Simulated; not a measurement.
Geometry optimisation, DFT PBEsol, scalar-relativistic, plane waves, PAW.

The input (input.yaml):

```yaml
accuracy: low
crystal:
  lattice:
    - [7.966668, 0.0, 0.0]
    - [0.0, 5.72519, 0.0]
    - [0.0, 0.0, 18.663216]
  atoms:
    - { symbol: Ba, position: [0.0, 0.5, 0.2076459] }
    - { symbol: Ti, position: [0.25, 0.5, 0.058231] }
    - { symbol: O, position: [0.25, 0.7435369, 0.1249055] }
    - { symbol: O, position: [0.25, 0.2564631, 0.1249055] }
    - { symbol: O, position: [0.0, 0.5, 0.357024] }
    - { symbol: Ba, position: [0.0, 0.0, 0.0535813] }
    - { symbol: Ti, position: [0.25, 0.0, 0.2122955] }
    - { symbol: O, position: [0.25, 0.2435369, 0.27897] }
    - { symbol: O, position: [0.25, 0.7564631, 0.27897] }
    - { symbol: O, position: [0.0, 0.0, 0.2029595] }
    - { symbol: Ba, position: [0.5, 0.5, 0.2076459] }
    - { symbol: Ti, position: [0.75, 0.5, 0.058231] }
    - { symbol: O, position: [0.75, 0.7435369, 0.1249055] }
    - { symbol: O, position: [0.75, 0.2564631, 0.1249055] }
    - { symbol: O, position: [0.5, 0.5, 0.357024] }
    - { symbol: Ba, position: [0.5, 0.0, 0.0535813] }
    - { symbol: Ti, position: [0.75, 0.0, 0.2122955] }
    - { symbol: O, position: [0.75, 0.2435369, 0.27897] }
    - { symbol: O, position: [0.75, 0.7564631, 0.27897] }
    - { symbol: O, position: [0.5, 0.0, 0.2029595] }
    - { symbol: C, position: [0.6837541, 0.8371286, 0.3468436] }
    - { symbol: O, position: [0.6837541, 0.8371286, 0.4089979] }
basis:
  ecutwfc: 420.0
kpoints:
  mp_grid: { grid: [1, 2, 1] }
hamiltonian:
  xc: pbesol
scf:
  occupations: { method: fermi_dirac, width: 0.02 }
  lower_state_search: "off"
relax:
  f_tol: 0.08
  max_steps: 25
  adjacent_minimum: "off"
  constraints: [{ sites: [1, 2, 3, 5, 11, 12, 13, 15] }]
output:
  write_density: true
  write_potential: true
  elf: true
  volumetric_format: npy
```

Command:

```bash
$ dft run input.yaml --threads 2 --pin off --max-ram 5120MiB --backend cpu --events-out ev --progress --plain --runs-dir out
```

Task: Where does it end, and by what steps?

Result: The run ended unconverged. Limits of this set-up: coarse k mesh, thin slab, slab without dipole correction, no dispersion correction for a molecule that may bind weakly, low accuracy level. After 24 steps the energy has fallen by 13.452 eV; Ba1 moved furthest, 2.30 Å. Parted: Ba1–Ti2, Ba1–O3, Ba1–O4, Ba1–Ba6, Ba1–Ti12, Ba1–O13. Joined: Ba1–C21, O5–O22, O15–C21.

```tsv
step	energy less start (eV)	largest force component (eV/Å)	accepted
0	0.0000	6.515	yes
1	-3.4392	4.595	yes
2	-5.8125	5.511	yes
3	-7.1855	3.530	yes
4	-8.7244	3.214	yes
5	-7.9858	12.458	no
6	-9.1887	1.968	yes
7	-9.3661	1.785	yes
8	-9.5535	0.795	yes
9	-9.6980	0.661	yes
10	-9.8639	0.397	yes
11	-10.0944	0.666	yes
12	-10.5914	1.900	yes
13	-11.4513	2.611	yes
14	-12.5861	1.561	yes
15	-12.5067	4.262	no
16	-12.8403	1.338	yes
17	-12.9036	0.673	yes
18	-12.9749	0.385	yes
19	-13.0640	0.322	yes
20	-13.1476	0.338	yes
21	-13.2284	0.402	yes
22	-13.2971	0.450	yes
23	-13.3656	0.600	yes
24	-13.4518	0.759	yes
```

```xyz
22
Lattice="7.9667 0.0000 0.0000 0.0000 5.7252 0.0000 0.0000 0.0000 18.6632" Properties=species:S:1:pos:R:3
Ba 0.153 2.670 6.162
Ti 1.992 2.863 1.087
O 1.992 4.257 2.331
O 1.992 1.468 2.331
O -0.455 4.841 7.567
Ba 0.000 0.000 1.000
Ti 1.864 -0.035 4.077
O 2.006 1.292 5.195
O 1.784 4.257 5.037
O -0.076 0.042 3.481
Ba 3.848 2.864 4.440
Ti 5.975 2.863 1.087
O 5.975 4.257 2.331
O 5.975 1.468 2.331
O 4.304 4.134 6.810
Ba 3.983 0.000 1.000
Ti 6.042 0.162 3.999
O 6.014 1.478 5.081
O 6.046 4.472 5.431
O 4.061 -0.005 3.538
C 5.431 4.557 6.590
O 6.101 5.127 7.632
```

Run time: 6.5 min on 2 threads of Arm Neoverse V1 (shared host), peak memory 1.3 GiB.
